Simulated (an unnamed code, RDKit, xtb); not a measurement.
# Isomers of CH8FPSi2, a sample narrowed down, part 2 of 2

Which of a sample of isomers of CH8FPSi2 is the most stable in the gas at 298.15 K, and what are its properties? The sample is small against all isomers, and the most stable one of this formula need not be in it.

xtb, the unnamed code and PySCF; isolated molecules. Earlier steps stand in the parts before.

## (10) c514c at MP2/def2-TZVPP

input.yaml

```yaml
crystal:
  periodic: [false, false, false]
  atoms:
    - {symbol: C, position_ang: [0.393848, -1.197252, -0.971836]}
    - {symbol: F, position_ang: [0.983156, -2.413933, 1.546419]}
    - {symbol: P, position_ang: [1.980162, 0.576801, 1.436969]}
    - {symbol: Si, position_ang: [1.622215, -1.417191, 0.417850]}
    - {symbol: Si, position_ang: [0.901731, -0.011297, -2.354274]}
    - {symbol: H, position_ang: [2.860234, -2.076919, -0.080559]}
    - {symbol: H, position_ang: [3.093282, 0.096766, 2.194329]}
    - {symbol: H, position_ang: [2.797665, 1.042579, 0.358613]}
    - {symbol: H, position_ang: [0.198104, -2.188729, -1.418157]}
    - {symbol: H, position_ang: [-0.559553, -0.841947, -0.542864]}
    - {symbol: H, position_ang: [-0.091798, -0.046933, -3.465153]}
    - {symbol: H, position_ang: [0.985263, 1.381025, -1.826264]}
    - {symbol: H, position_ang: [2.240348, -0.391077, -2.893749]}
basis:
  gaussian:
    orbitals: def2-TZVPP
correlation:
  method: mp2
  frozen_orbitals: {F: 1, C: 1, H: 0, P: 5, Si: 5}
```

Command:

```console
$ dft run input.yaml --threads 2 --pin off --max-ram 4350MiB --events-out events.jsonl --progress --plain --runs-dir runs
```

Output:

```text
Warning: RAYON_NUM_THREADS=2 ignored (pool sized by the plan → 2); use --threads N
Functional definition: HF
  name "HF"
  exchange = exact_x
  correlation = 0
1728 factors; integrals over basis functions are off by at most 1.1e-3 eV
mean field evaluation 1: about -28860.2331 eV, gradient 3.7e1 eV
mean field evaluation 2: about -28860.5624 eV, gradient 3.7e1 eV
mean field evaluation 4: about -28864.2205 eV, gradient 4.2e0 eV
mean field evaluation 8: about -28864.3081 eV, gradient 3.3e-1 eV
mean field evaluation 16: about -28864.3088 eV, gradient 1.5e-6 eV
mean field -28864.30879757 eV, -1060.7437833794 hartree, gradient 1.5e-6 eV, S^2 0.000000; 0 other end points of the search recorded, 0 dependent functions left out
17 core orbitals not correlated: weight in the atoms' cores, before any rotation towards them, 1.000 or more for the frozen orbitals, at most 0.000 for the correlated occupied ones
reference -28864.30879757 eV, -1060.7437833794 hartree; 16, 16 occupied and 267, 267 virtual orbitals, 1728 factors
second order -22.70507885 eV of doubles, -0.00000000 eV of singles
Total energy: -28887.01387642 eV, -1061.5781796371 hartree
```

Run time: 14 s. Hardware: 2 threads of Intel Xeon at 2.70GHz, shared host; peak memory 0.86 GiB.

## (11) c384c at CCSD(T)/def2-SVP

input.yaml

```yaml
crystal:
  periodic: [false, false, false]
  atoms:
    - symbol: C
      position_ang: [0.905563, -2.154355, 0.778503]
    - symbol: F
      position_ang: [3.504490, 0.660266, 1.137931]
    - symbol: P
      position_ang: [3.289786, 2.200033, -1.649075]
    - symbol: Si
      position_ang: [1.005087, -0.692529, -0.414282]
    - symbol: Si
      position_ang: [3.134201, 0.292849, -0.419136]
    - symbol: H
      position_ang: [-0.113658, -2.570874, 0.808603]
    - symbol: H
      position_ang: [1.597338, -2.955787, 0.475235]
    - symbol: H
      position_ang: [1.179072, -1.832253, 1.795489]
    - symbol: H
      position_ang: [0.020476, 0.365994, -0.033883]
    - symbol: H
      position_ang: [0.700831, -1.117553, -1.815935]
    - symbol: H
      position_ang: [4.194320, -0.630355, -0.924713]
    - symbol: H
      position_ang: [2.998531, 1.479365, -2.851639]
    - symbol: H
      position_ang: [1.927291, 2.581260, -1.440921]
basis:
  gaussian:
    orbitals: def2-SVP
correlation:
  method: ccsd_t
  frozen_orbitals: {F: 1, C: 1, H: 0, P: 5, Si: 5}
```

Command:

```console
$ dft run input.yaml --threads 2 --pin off --max-ram 4350MiB --events-out events.jsonl --progress --plain --runs-dir runs
```

Output (excerpt; [...] marks lines left out):

```text
Warning: RAYON_NUM_THREADS=2 ignored (pool sized by the plan → 2); use --threads N
[... 2 set-up lines as earlier in the session ...]
[...]
1181 factors; integrals over basis functions are off by at most 1.2e-3 eV
[...]
mean field -28850.39566620 eV, -1060.2324852323 hartree, gradient 1.3e-6 eV, S^2 0.000000; 0 other end points of the search recorded, 0 dependent functions left out
17 core orbitals not correlated: weight in the atoms' cores, before any rotation towards them, 1.000 or more for the frozen orbitals, at most 0.000 for the correlated occupied ones
reference -28850.39566620 eV, -1060.2324852323 hartree; 16, 16 occupied and 89, 89 virtual orbitals, 1181 factors
second order -17.65039519 eV of doubles, -0.00000000 eV of singles
cycle   1  -18.94916742 eV  change    -1.3e0 eV  update   1.1e-1
[...]
cycle   9  -19.62254605 eV  change   -1.1e-5 eV  update   1.9e-5
perturbative correction -0.49891751 eV, -0.0183348803 hartree
Total energy: -28870.51712975 eV, -1060.9719353791 hartree
```

Wall time 17 s (2 threads of Intel Xeon at 2.70GHz, shared host); peak memory 0.62 GiB.

## (12) Free energies and the winner

Energies in kcal/mol from c514c; G adds the thermal terms to the CCSD(T)/def2-SVP + MP2/def2-TZVPP - MP2/def2-SVP energy. The columns left of the relaxed level are at the tight-binding geometries.

```
label             SMILES     spin  GFN2-xTB  HF/STO-3G  r2SCAN-D4/def2-SVP  B3LYP-D3(BJ)/def2-SVP  HF/def2-SVP  MP2/def2-SVP  CCSD(T)/def2-SVP + MP2/def2-TZVPP - MP2/def2-SVP    G  share at equilibrium     T1
c514c  F[Si@H](P)C[SiH3]  singlet       0.0        0.0                 0.0                    0.0          0.0           0.0                                               0.0  0.0               100.0 %  0.011
c384c  C[SiH2][Si@H](F)P  singlet       3.9       -1.4                 4.2                    3.4          5.0           6.0                                               4.8  5.7               < 0.1 %  0.012
```

Lowest found: c514c, `F[Si@H](P)C[SiH3]`, a singlet. Bond lengths: C1–Si4 1.868 Å, F2–Si4 1.636 Å, P3–Si4 2.268 Å, C1–Si5 1.891 Å, Si4–H6 1.489 Å, P3–H7 1.429 Å, P3–H8 1.431 Å, C1–H9 1.105 Å, C1–H10 1.104 Å, Si5–H11 1.491 Å, Si5–H12 1.491 Å, Si5–H13 1.492 Å. Some angles: C1–Si4–F2 109.2°, C1–Si4–P3 109.6°, F2–Si4–P3 106.7°, Si4–C1–Si5 116.2°, C1–Si4–H6 110.5°, F2–Si4–H6 106.6°, P3–Si4–H6 114.1°, Si4–C1–H9 108.1°, Si4–C1–H10 108.5°, Si5–C1–H9 108.4°.

```xyz
13

C     0.3938   -1.1973   -0.9718
F     0.9832   -2.4139    1.5464
P     1.9802    0.5768    1.4370
Si    1.6222   -1.4172    0.4178
Si    0.9017   -0.0113   -2.3543
H     2.8602   -2.0769   -0.0806
H     3.0933    0.0968    2.1943
H     2.7977    1.0426    0.3586
H     0.1981   -2.1887   -1.4182
H    -0.5596   -0.8419   -0.5429
H    -0.0918   -0.0469   -3.4652
H     0.9853    1.3810   -1.8263
H     2.2403   -0.3911   -2.8937
```

## (13) What came out

This closing draws on all 2 parts.

| quantity | value |
| --- | --- |
| lowest structure found | F[Si@H](P)C[SiH3], singlet |
| next finalist | C[SiH2][Si@H](F)P, singlet, 5.7 kcal/mol higher in G |
| share at equilibrium, among the finalists | 100.0 % |
| funnel | 20 starts, 20 minima at GFN2-xTB, 6 screening runs, 3 relaxed, 2 ranked |

**Reading.** The search ends on `F[Si@H](P)C[SiH3]`. Among the finalists first place is clear (5.7 kcal/mol); structures outside the list aren't covered. GFN2-xTB, r2SCAN-D4/def2-SVP, B3LYP-D3(BJ)/def2-SVP, HF/def2-SVP and MP2/def2-SVP already put its bonding pattern lowest among the structures in one piece; HF/STO-3G favours the singlet C[SiH2][Si@H](F)P. 4 minima inside the window were never screened. Lowest found is not proven lowest: the search is finite, and each finalist counts with one conformer. Only 5 drawn patterns were tried, so whole families of isomers are missing, and the result ranks this sample alone. The lowest isomer need not be the one that is made and kept in a bottle, which depends on barriers.
